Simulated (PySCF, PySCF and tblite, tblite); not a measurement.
# C₅H₁₂Ge: a scan of pseudorotation, part 2 of 4

PySCF and tblite. Atoms count from 0. Earlier steps stand in the parts before.

### 8 Shieldings, coordinate held at 288: CAM-B3LYP/pcSseg-1 in chloroform

Job settings and geometry (Å):

```
{"job": {"kind": "nmr", "xc": "CAM-B3LYP", "basis": "pcSseg-1", "solvent": "chloroform", "every": 2, "pop": false}, "charge": 0, "multiplicity": 1}
C      2.198645    -0.169954    -0.088708
C      0.729304    -0.044581    -0.473391
C     -0.122500    -1.146222     0.164220
C     -1.583295    -0.951038    -0.240676
Ge    -1.811431     1.016122    -0.148646
C      0.144669     1.308980    -0.060145
H      2.599423    -1.128764    -0.411604
H      2.316895    -0.096756     0.990980
H      2.785936     0.620397    -0.551849
H      0.642653    -0.142682    -1.562358
H      0.240748    -2.132046    -0.134405
H     -0.031744    -1.071769     1.251113
H     -2.251270    -1.517214     0.405797
H     -1.739540    -1.302420    -1.261505
H     -2.500453     1.619226    -1.345448
H     -2.565345     1.511607     1.056706
H      0.441336     1.540440     0.964326
H      0.518173     2.109485    -0.695816
```

Log:

```text
coarse grid: 62984 points
cycle   1  E = -2274.4521409438  dE =  1.052e-02  |g| = 8.995e-01  |ddm| = 3.699e+00
cycle   2  E = -2274.4530898524  dE = -9.489e-04  |g| = 8.382e-01  |ddm| = 8.007e-01
cycle   3  E = -2274.5206984493  dE = -6.761e-02  |g| = 6.607e-02  |ddm| = 4.591e-01
cycle   4  E = -2274.5212038894  dE = -5.054e-04  |g| = 1.330e-02  |ddm| = 4.564e-02
cycle   5  E = -2274.5212424137  dE = -3.852e-05  |g| = 4.313e-03  |ddm| = 1.270e-02
cycle   6  E = -2274.5212468691  dE = -4.455e-06  |g| = 6.345e-04  |ddm| = 4.383e-03
final grid: 133544 points
cycle   7  E = -2274.5212166805  dE = -3.902e-08  |g| = 6.289e-04  |ddm| = 1.494e-03
cycle   8  E = -2274.5212166752  dE =  5.282e-09  |g| = 6.537e-04  |ddm| = 9.507e-04
cycle   9  E = -2274.5212167621  dE = -8.689e-08  |g| = 2.070e-05  |ddm| = 4.793e-04
cycle  10  E = -2274.5212167622  dE = -9.686e-11  |g| = 8.021e-06  |ddm| = 2.543e-05
converged SCF energy = -2274.5212167622

GIAO shielding tensors (ppm)
atom      isotropic    diamagn.    paramagn.     s11        s22        s33       span
  0 C      160.395     244.511     -84.115    143.712    150.279    187.195     43.483
  1 C      143.581     246.906    -103.326    126.297    143.980    160.465     34.168
  2 C      143.960     248.033    -104.072    119.796    146.088    165.997     46.201
  3 C      172.495     248.433     -75.938    153.743    169.393    194.349     40.607
  4 Ge    1438.908    2754.167   -1315.259   1295.843   1440.478   1580.404    284.561
  5 C      164.699     249.311     -84.612    145.239    155.373    193.485     48.246
  6 H       30.385      29.315       1.069     25.432     27.912     37.810     12.379
  7 H       31.042      30.168       0.874     27.472     29.044     36.609      9.138
  8 H       30.345      29.132       1.213     25.560     28.095     37.380     11.819
  9 H       30.420      33.075      -2.654     26.471     29.023     35.767      9.296
 10 H       29.815      31.502      -1.687     24.077     28.951     36.418     12.341
 11 H       30.960      32.609      -1.649     26.554     29.846     36.482      9.928
 12 H       30.509      29.502       1.007     25.117     27.513     38.898     13.782
 13 H       30.807      30.357       0.450     25.424     27.983     39.015     13.591
 14 H       27.749      29.305      -1.556     21.490     21.670     40.087     18.597
 15 H       27.784      29.283      -1.499     21.483     21.757     40.114     18.631
 16 H       31.342      31.692      -0.350     25.921     30.004     38.102     12.181
 17 H       30.535      30.891      -0.356     25.314     28.448     37.844     12.530
```

Wall time 32 s (1 thread of Arm Neoverse V2, shared host); peak memory 1.1 GiB.

In short: HOMO -9.04 eV, LUMO 2.21 eV; dipole 0.67 D.

### 9 Shieldings, coordinate held at 36.2: CAM-B3LYP/pcSseg-1 in chloroform

Job settings and geometry (Å):

```
{"job": {"kind": "nmr", "xc": "CAM-B3LYP", "basis": "pcSseg-1", "solvent": "chloroform", "every": 2, "pop": false}, "charge": 0, "multiplicity": 1}
C      1.782429     0.003388     0.623936
C      0.888397    -0.118290    -0.608210
C     -0.100114    -1.300311    -0.419544
C     -1.554821    -0.865480    -0.181640
Ge    -1.468225     1.050061     0.282360
C      0.153215     1.207852    -0.827576
H      2.338024    -0.917069     0.793255
H      1.172732     0.209953     1.503591
H      2.498272     0.814135     0.501843
H      1.529288    -0.326912    -1.471671
H     -0.059426    -1.949807    -1.296500
H      0.239275    -1.894373     0.429599
H     -2.035027    -1.506509     0.554450
H     -2.130460    -0.957554    -1.104235
H     -2.650805     1.867115    -0.165851
H     -1.283800     1.351764     1.746157
H      0.809803     2.049011    -0.617816
H     -0.162187     1.294393    -1.870054
```

Log:

```text
coarse grid: 62984 points
cycle   1  E = -2274.4431653534  dE =  2.838e-03  |g| = 8.991e-01  |ddm| = 3.703e+00
cycle   2  E = -2274.4441734711  dE = -1.008e-03  |g| = 8.372e-01  |ddm| = 8.002e-01
cycle   3  E = -2274.5114933110  dE = -6.732e-02  |g| = 6.597e-02  |ddm| = 4.588e-01
cycle   4  E = -2274.5120107305  dE = -5.174e-04  |g| = 1.358e-02  |ddm| = 4.703e-02
cycle   5  E = -2274.5120518096  dE = -4.108e-05  |g| = 4.406e-03  |ddm| = 1.337e-02
cycle   6  E = -2274.5120563950  dE = -4.585e-06  |g| = 6.638e-04  |ddm| = 4.566e-03
final grid: 133544 points
cycle   7  E = -2274.5120799959  dE = -7.338e-08  |g| = 6.120e-04  |ddm| = 1.888e-03
cycle   8  E = -2274.5120799891  dE =  6.736e-09  |g| = 6.321e-04  |ddm| = 9.610e-04
cycle   9  E = -2274.5120800859  dE = -9.679e-08  |g| = 2.990e-05  |ddm| = 4.999e-04
cycle  10  E = -2274.5120800861  dE = -1.796e-10  |g| = 9.497e-06  |ddm| = 3.377e-05
converged SCF energy = -2274.5120800861

GIAO shielding tensors (ppm)
atom      isotropic    diamagn.    paramagn.     s11        s22        s33       span
  0 C      155.616     247.415     -91.799    125.085    159.341    182.422     57.337
  1 C      149.733     245.089     -95.356    123.710    158.363    167.126     43.416
  2 C      150.560     245.815     -95.255    121.956    153.720    176.005     54.049
  3 C      175.717     248.189     -72.473    152.435    179.652    195.063     42.628
  4 Ge    1447.266    2754.677   -1307.411   1322.272   1441.546   1577.981    255.709
  5 C      163.669     248.625     -84.957    142.718    161.371    186.916     44.199
  6 H       30.787      30.232       0.555     26.116     28.133     38.111     11.995
  7 H       30.902      31.382      -0.480     26.190     31.271     35.246      9.056
  8 H       30.886      30.214       0.672     25.926     28.398     38.334     12.408
  9 H       29.410      31.565      -2.156     25.524     26.122     36.582     11.058
 10 H       29.467      30.571      -1.104     23.215     28.391     36.795     13.580
 11 H       30.478      31.670      -1.192     24.609     30.373     36.451     11.843
 12 H       30.558      29.546       1.011     24.875     27.630     39.167     14.292
 13 H       30.787      30.024       0.763     24.717     28.227     39.417     14.700
 14 H       27.762      29.336      -1.575     21.295     21.513     40.478     19.183
 15 H       27.743      29.590      -1.847     20.985     22.767     39.477     18.491
 16 H       30.896      31.041      -0.145     25.874     28.483     38.331     12.457
 17 H       30.615      30.858      -0.244     25.055     27.869     38.921     13.866
```

Run time: 32 s. Hardware: 1 thread of Arm Neoverse V2, shared host; peak memory 1.1 GiB.

This run: HOMO -8.96 eV, LUMO 2.14 eV; dipole 0.66 D.

### 10 Shieldings, coordinate held at 107.9: CAM-B3LYP/pcSseg-1 in chloroform

Job settings and geometry (Å):

```
{"job": {"kind": "nmr", "xc": "CAM-B3LYP", "basis": "pcSseg-1", "solvent": "chloroform", "every": 2, "pop": false}, "charge": 0, "multiplicity": 1}
C      1.611752    -0.144677     0.741915
C      0.918687    -0.108470    -0.615318
C     -0.156656    -1.197333    -0.724020
C     -1.322452    -0.894474     0.218175
Ge    -1.504444     1.073604     0.077431
C      0.246421     1.249963    -0.834595
H      2.015406    -1.135032     0.943333
H      0.909851     0.114897     1.533425
H      2.431178     0.570836     0.768654
H      1.672528    -0.283324    -1.392086
H     -0.525802    -1.206994    -1.752969
H      0.273247    -2.179606    -0.516881
H     -1.083475    -1.195029     1.237518
H     -2.212611    -1.445723    -0.080062
H     -2.673127     1.542274    -0.748318
H     -1.621422     1.789070     1.398881
H      0.871270     2.061587    -0.467927
H      0.089104     1.419529    -1.901153
```

Log:

```text
coarse grid: 62984 points
cycle   1  E = -2274.4507928665  dE =  2.073e-02  |g| = 9.002e-01  |ddm| = 3.696e+00
cycle   2  E = -2274.4513292962  dE = -5.364e-04  |g| = 8.396e-01  |ddm| = 8.014e-01
cycle   3  E = -2274.5191832555  dE = -6.785e-02  |g| = 6.628e-02  |ddm| = 4.622e-01
cycle   4  E = -2274.5197189687  dE = -5.357e-04  |g| = 1.329e-02  |ddm| = 4.731e-02
cycle   5  E = -2274.5197581709  dE = -3.920e-05  |g| = 4.562e-03  |ddm| = 1.363e-02
cycle   6  E = -2274.5197629123  dE = -4.741e-06  |g| = 7.351e-04  |ddm| = 4.546e-03
final grid: 133544 points
cycle   7  E = -2274.5197248347  dE = -6.163e-08  |g| = 6.887e-04  |ddm| = 1.862e-03
cycle   8  E = -2274.5197248259  dE =  8.858e-09  |g| = 7.119e-04  |ddm| = 1.090e-03
cycle   9  E = -2274.5197249492  dE = -1.233e-07  |g| = 3.593e-05  |ddm| = 5.687e-04
cycle  10  E = -2274.5197249494  dE = -2.387e-10  |g| = 8.908e-06  |ddm| = 3.613e-05
converged SCF energy = -2274.5197249494

GIAO shielding tensors (ppm)
atom      isotropic    diamagn.    paramagn.     s11        s22        s33       span
  0 C      162.883     247.573     -84.690    138.123    162.926    187.599     49.476
  1 C      147.739     245.693     -97.954    128.724    152.379    162.114     33.390
  2 C      147.139     246.769     -99.629    125.539    147.020    168.859     43.320
  3 C      178.446     248.424     -69.978    161.357    179.104    194.877     33.519
  4 Ge    1448.204    2754.468   -1306.264   1313.919   1443.058   1587.635    273.717
  5 C      166.587     248.716     -82.128    148.440    155.854    195.468     47.028
  6 H       31.034      30.400       0.635     26.044     28.112     38.947     12.903
  7 H       31.040      31.562      -0.522     26.163     31.678     35.278      9.115
  8 H       30.807      30.123       0.684     26.112     28.134     38.174     12.062
  9 H       29.416      31.430      -2.014     25.488     26.080     36.679     11.191
 10 H       30.423      31.505      -1.081     25.416     27.980     37.874     12.458
 11 H       29.932      30.880      -0.947     24.695     27.763     37.339     12.644
 12 H       30.800      30.770       0.031     26.158     27.457     38.786     12.627
 13 H       30.661      29.489       1.173     25.103     27.531     39.351     14.248
 14 H       27.898      29.393      -1.495     21.438     21.760     40.497     19.060
 15 H       27.695      29.363      -1.668     21.210     21.976     39.899     18.689
 16 H       30.886      30.890      -0.004     26.011     28.388     38.259     12.248
 17 H       30.721      30.660       0.061     24.720     27.847     39.596     14.876
```

Wall time 32 s (1 thread of Arm Neoverse V2, shared host); peak memory 1.1 GiB.

Key values: HOMO -9.06 eV, LUMO 2.16 eV; dipole 0.73 D.

### 11 Shieldings, coordinate held at 179.8: CAM-B3LYP/pcSseg-1 in chloroform

Job settings and geometry (Å):

```
{"job": {"kind": "nmr", "xc": "CAM-B3LYP", "basis": "pcSseg-1", "solvent": "chloroform", "every": 2, "pop": false}, "charge": 0, "multiplicity": 1}
C      2.027486    -0.312499     0.290536
C      0.798114    -0.076795    -0.585335
C     -0.246866    -1.208089    -0.388177
C     -1.510192    -0.746310     0.340195
Ge    -1.745412     1.100319    -0.307383
C      0.213787     1.318303    -0.301968
H      2.509770    -1.254387     0.035618
H      1.743232    -0.342280     1.341040
H      2.752647     0.487689     0.152903
H      1.122710    -0.107902    -1.629804
H     -0.541960    -1.574433    -1.374844
H      0.213914    -2.045016     0.139441
H     -1.340268    -0.722343     1.418182
H     -2.332094    -1.434665     0.156326
H     -2.385856     1.190375    -1.666123
H     -2.502795     2.039003     0.595097
H      0.507414     1.643104     0.698518
H      0.610636     2.051883    -1.000556
```

Log:

```text
coarse grid: 62984 points
cycle   1  E = -2274.4435215107  dE = -5.923e-03  |g| = 8.992e-01  |ddm| = 3.700e+00
cycle   2  E = -2274.4440362137  dE = -5.147e-04  |g| = 8.388e-01  |ddm| = 7.978e-01
cycle   3  E = -2274.5121850508  dE = -6.815e-02  |g| = 6.621e-02  |ddm| = 4.587e-01
cycle   4  E = -2274.5127146376  dE = -5.296e-04  |g| = 1.284e-02  |ddm| = 4.687e-02
cycle   5  E = -2274.5127507252  dE = -3.609e-05  |g| = 4.521e-03  |ddm| = 1.282e-02
cycle   6  E = -2274.5127555609  dE = -4.836e-06  |g| = 6.489e-04  |ddm| = 4.518e-03
final grid: 133544 points
cycle   7  E = -2274.5127764538  dE = -8.509e-08  |g| = 6.135e-04  |ddm| = 1.838e-03
cycle   8  E = -2274.5127764500  dE =  3.851e-09  |g| = 6.374e-04  |ddm| = 9.869e-04
cycle   9  E = -2274.5127765394  dE = -8.943e-08  |g| = 2.382e-05  |ddm| = 4.835e-04
cycle  10  E = -2274.5127765396  dE = -1.560e-10  |g| = 1.011e-05  |ddm| = 3.778e-05
converged SCF energy = -2274.5127765396

GIAO shielding tensors (ppm)
atom      isotropic    diamagn.    paramagn.     s11        s22        s33       span
  0 C      156.108     245.776     -89.669    133.010    152.780    182.534     49.524
  1 C      151.019     245.093     -94.074    124.407    161.542    167.109     42.702
  2 C      148.731     246.338     -97.607    116.385    157.726    172.081     55.696
  3 C      173.356     248.265     -74.909    151.890    179.891    188.286     36.397
  4 Ge    1428.915    2754.622   -1325.708   1278.911   1448.130   1559.703    280.792
  5 C      165.068     248.957     -83.889    139.618    162.746    192.840     53.222
  6 H       30.565      29.655       0.910     25.784     27.863     38.047     12.263
  7 H       30.910      30.867       0.043     27.176     29.694     35.860      8.683
  8 H       30.615      29.532       1.084     25.729     28.572     37.545     11.816
  9 H       29.603      32.058      -2.455     26.060     26.815     35.935      9.876
 10 H       29.809      31.397      -1.588     24.438     28.506     36.483     12.046
 11 H       30.174      31.463      -1.289     24.496     29.591     36.435     11.940
 12 H       30.809      30.827      -0.018     25.889     28.184     38.355     12.466
 13 H       30.671      29.319       1.352     25.052     27.553     39.409     14.357
 14 H       27.895      29.657      -1.762     21.715     21.951     40.018     18.303
 15 H       27.553      29.191      -1.638     21.204     21.391     40.064     18.860
 16 H       31.320      31.678      -0.358     25.661     30.475     37.824     12.163
 17 H       30.315      30.431      -0.116     24.963     28.070     37.913     12.949
```

Run time: 32 s. Hardware: 1 thread of Arm Neoverse V2, shared host; peak memory 1.1 GiB.

Key values: HOMO -9.01 eV, LUMO 2.25 eV; dipole 0.51 D.

### 12 Shieldings, coordinate held at 252.5: CAM-B3LYP/pcSseg-1 in chloroform

Job settings and geometry (Å):

```
{"job": {"kind": "nmr", "xc": "CAM-B3LYP", "basis": "pcSseg-1", "solvent": "chloroform", "every": 2, "pop": false}, "charge": 0, "multiplicity": 1}
C      2.172204    -0.318888    -0.130101
C      0.711924    -0.068190    -0.484669
C     -0.192920    -1.174764     0.083378
C     -1.680629    -0.778579     0.077756
Ge    -1.711418     1.159041    -0.335973
C      0.222853     1.291553     0.013854
H      2.491602    -1.296378    -0.486678
H      2.310827    -0.283794     0.949264
H      2.810868     0.437305    -0.581965
H      0.612434    -0.081708    -1.578116
H     -0.034408    -2.097774    -0.475367
H      0.119260    -1.362815     1.113833
H     -2.139253    -0.988742     1.042608
H     -2.231815    -1.358539    -0.662302
H     -2.079068     1.464575    -1.763062
H     -2.615690     1.997507     0.530537
H      0.409324     1.388164     1.084858
H      0.744393     2.103746    -0.488599
```

Log:

```text
coarse grid: 62984 points
cycle   1  E = -2274.4487165073  dE =  3.717e-03  |g| = 8.995e-01  |ddm| = 3.706e+00
cycle   2  E = -2274.4494933588  dE = -7.769e-04  |g| = 8.387e-01  |ddm| = 8.044e-01
cycle   3  E = -2274.5174045253  dE = -6.791e-02  |g| = 6.607e-02  |ddm| = 4.611e-01
cycle   4  E = -2274.5179166707  dE = -5.121e-04  |g| = 1.302e-02  |ddm| = 4.649e-02
cycle   5  E = -2274.5179534641  dE = -3.679e-05  |g| = 4.379e-03  |ddm| = 1.280e-02
cycle   6  E = -2274.5179580643  dE = -4.600e-06  |g| = 6.349e-04  |ddm| = 4.467e-03
final grid: 133544 points
cycle   7  E = -2274.5179438530  dE = -3.631e-08  |g| = 6.228e-04  |ddm| = 1.547e-03
cycle   8  E = -2274.5179438483  dE =  4.664e-09  |g| = 6.485e-04  |ddm| = 9.525e-04
cycle   9  E = -2274.5179439334  dE = -8.515e-08  |g| = 2.092e-05  |ddm| = 4.790e-04
cycle  10  E = -2274.5179439336  dE = -1.105e-10  |g| = 7.505e-06  |ddm| = 2.774e-05
converged SCF energy = -2274.5179439336

GIAO shielding tensors (ppm)
atom      isotropic    diamagn.    paramagn.     s11        s22        s33       span
  0 C      159.747     244.474     -84.726    142.633    149.769    186.839     44.206
  1 C      144.503     247.114    -102.612    121.995    148.730    162.783     40.788
  2 C      147.903     247.164     -99.261    117.750    153.553    172.406     54.656
  3 C      176.927     248.278     -71.351    150.773    177.891    202.117     51.344
  4 Ge    1433.708    2754.257   -1320.549   1297.809   1437.797   1565.517    267.708
  5 C      162.845     249.735     -86.889    145.223    156.456    186.857     41.634
  6 H       30.431      29.245       1.186     25.483     28.019     37.790     12.308
  7 H       31.059      30.208       0.851     27.559     29.077     36.541      8.982
  8 H       30.351      29.187       1.164     25.549     28.010     37.496     11.947
  9 H       30.156      33.073      -2.917     26.313     28.767     35.388      9.076
 10 H       29.743      31.462      -1.718     24.023     29.102     36.105     12.082
 11 H       30.707      32.414      -1.706     24.819     30.745     36.559     11.740
 12 H       30.612      29.843       0.769     24.756     28.076     39.003     14.247
 13 H       30.559      29.566       0.993     24.544     28.070     39.064     14.520
 14 H       27.914      29.669      -1.755     21.770     21.968     40.004     18.235
 15 H       27.588      29.082      -1.494     21.290     21.380     40.094     18.804
 16 H       31.378      31.873      -0.494     26.567     29.649     37.920     11.353
 17 H       30.636      31.053      -0.417     25.436     28.521     37.952     12.515
```

It took 32 s on 1 thread of Arm Neoverse V2, shared host; peak memory 1.1 GiB.

Key values: HOMO -9.00 eV, LUMO 2.11 eV; dipole 0.57 D.

### 13 Shieldings, coordinate held at 323.5: CAM-B3LYP/pcSseg-1 in chloroform

Job settings and geometry (Å):

```
{"job": {"kind": "nmr", "xc": "CAM-B3LYP", "basis": "pcSseg-1", "solvent": "chloroform", "every": 2, "pop": false}, "charge": 0, "multiplicity": 1}
C      2.133227    -0.135475     0.176511
C      0.776434    -0.092587    -0.516139
C     -0.154958    -1.180952     0.043481
C     -1.599314    -0.914328    -0.369233
Ge    -1.763889     0.999413     0.076380
C      0.129958     1.304771    -0.412266
H      2.586142    -1.119642     0.070133
H      2.022327     0.077625     1.238352
H      2.808187     0.600988    -0.255022
H      0.929455    -0.314886    -1.578893
H      0.181740    -2.164613    -0.290658
H     -0.092477    -1.161536     1.136463
H     -2.283431    -1.587509     0.143141
H     -1.723208    -1.065726    -1.442447
H     -2.782313     1.795993    -0.697267
H     -2.051221     1.236319     1.534548
H      0.642895     1.900265     0.343696
H      0.226863     1.843450    -1.353713
```

Log:

```text
coarse grid: 62984 points
cycle   1  E = -2274.4482540074  dE =  4.430e-03  |g| = 8.990e-01  |ddm| = 3.703e+00
cycle   2  E = -2274.4494911468  dE = -1.237e-03  |g| = 8.367e-01  |ddm| = 7.980e-01
cycle   3  E = -2274.5167515243  dE = -6.726e-02  |g| = 6.600e-02  |ddm| = 4.560e-01
cycle   4  E = -2274.5172539055  dE = -5.024e-04  |g| = 1.375e-02  |ddm| = 4.588e-02
cycle   5  E = -2274.5172955252  dE = -4.162e-05  |g| = 4.250e-03  |ddm| = 1.288e-02
cycle   6  E = -2274.5172998630  dE = -4.338e-06  |g| = 6.320e-04  |ddm| = 4.414e-03
final grid: 133544 points
cycle   7  E = -2274.5173119991  dE = -4.750e-08  |g| = 6.207e-04  |ddm| = 1.554e-03
cycle   8  E = -2274.5173119934  dE =  5.640e-09  |g| = 6.428e-04  |ddm| = 9.379e-04
cycle   9  E = -2274.5173120819  dE = -8.849e-08  |g| = 2.142e-05  |ddm| = 4.788e-04
cycle  10  E = -2274.5173120820  dE = -9.550e-11  |g| = 9.056e-06  |ddm| = 2.609e-05
converged SCF energy = -2274.5173120820

GIAO shielding tensors (ppm)
atom      isotropic    diamagn.    paramagn.     s11        s22        s33       span
  0 C      159.262     245.191     -85.929    143.182    150.055    184.548     41.366
  1 C      147.786     245.719     -97.933    126.117    154.476    162.765     36.649
  2 C      143.763     248.028    -104.265    116.843    150.798    163.649     46.806
  3 C      170.195     249.122     -78.926    152.370    169.627    188.589     36.220
  4 Ge    1434.549    2754.432   -1319.884   1296.042   1440.189   1567.415    271.373
  5 C      168.991     249.057     -80.066    142.465    163.712    200.795     58.329
  6 H       30.504      29.454       1.050     25.499     28.058     37.954     12.456
  7 H       31.037      30.609       0.428     27.327     29.519     36.266      8.940
  8 H       30.323      29.283       1.041     25.627     27.948     37.396     11.769
  9 H       29.990      32.481      -2.491     26.474     27.213     36.283      9.810
 10 H       29.659      31.291      -1.632     23.991     28.537     36.448     12.457
 11 H       30.815      32.654      -1.839     26.173     30.078     36.195     10.022
 12 H       30.521      29.603       0.918     25.173     27.324     39.067     13.894
 13 H       30.930      30.610       0.320     26.108     27.793     38.889     12.781
 14 H       27.598      29.130      -1.532     21.164     21.443     40.187     19.024
 15 H       27.961      29.615      -1.654     21.637     22.313     39.934     18.297
 16 H       31.213      31.426      -0.213     25.419     30.174     38.047     12.628
 17 H       30.420      30.691      -0.271     24.887     28.199     38.174     13.286
```

It took 32 s on 1 thread of Arm Neoverse V2, shared host; peak memory 1.1 GiB.

In short: HOMO -9.03 eV, LUMO 2.21 eV; dipole 0.62 D.

(Continued in part 3 of 4.)
